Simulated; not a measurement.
Predict the output of the script below (the Python package of the program (0.2.0)).

`bf3h2o.xyz`
```text
7

O    -0.51080    0.74900    0.19780
B     0.43780   -0.27210   -0.03480
F     1.10700   -0.54360    1.19880
F    -0.13600   -1.47650   -0.50310
F     1.40830    0.16270   -1.04860
H    -1.22420    0.42630    0.81210
H    -1.02080    0.88610   -0.66800
```

`run_bde.py`
```python
# -*- coding: utf-8 -*-
'''Cost of removing each kind of hydrogen from BF3H2O, fragments frozen.'''

from dataclasses import dataclass

import dft


@dataclass
class Options:
    basis: str = 'def2-SVPD'
    functional: str = 'HF'


opts = Options()


def energy_of(molecule, charge=0, unpaired=0):
    calc = molecule.calculation().basis(gaussian=opts.basis).functional(opts.functional)
    if charge:
        calc = calc.charge(charge)
    if unpaired:
        calc = calc.spin('collinear', total=unpaired)
    report = calc.run(threads=1).report
    if report['published_state_doubts']:
        print('  doubts:', report['published_state_doubts'])
    return report['free_energy_ev']

def without(molecule, index):
    rest = dft.Crystal.molecule()
    for i, site in enumerate(molecule.cartesian_sites):
        if i != index:
            rest = rest.atom(site.symbol, site.position_ang)
    return rest

molecule = dft.Crystal.molecule_from_extxyz('bf3h2o.xyz')

whole = energy_of(molecule, 0)
hydrogen = energy_of(dft.Crystal.molecule().atom('H', (0, 0, 0)), 0, 1)
print(f'E(molecule) = {whole:.5f} eV, E(H) = {hydrogen:.5f} eV')
for index in [6]:
    radical = energy_of(without(molecule, index), 0, 1)
    print(f'H{index}: homolysis {(radical + hydrogen - whole):.3f} eV')
```

Running `python run_bde.py` prints:
```text
E(molecule) = -10854.39531 eV, E(H) = -13.58606 eV
H6: homolysis 4.347 eV
```

What to keep in mind:
- Total energies depend on the basis set; only differences at equal settings carry meaning.
- The geometry is a force-field or estimated start, not a minimum of this method, and the basis set is short of its limit. All parts are taken at fixed geometry, without zero-point energy.
- Hartree-Fock leaves correlation out, so bond, atomisation and ionisation energies come out well too low.
- It ran for 7.5 s on 1 thread of Arm Neoverse V1, on a shared host, peak memory 0.42 GiB.

(A comment or docstring line of the script was reworded after the run, the code is as it ran; lines on the test bed's own set-up are left out of the output.)
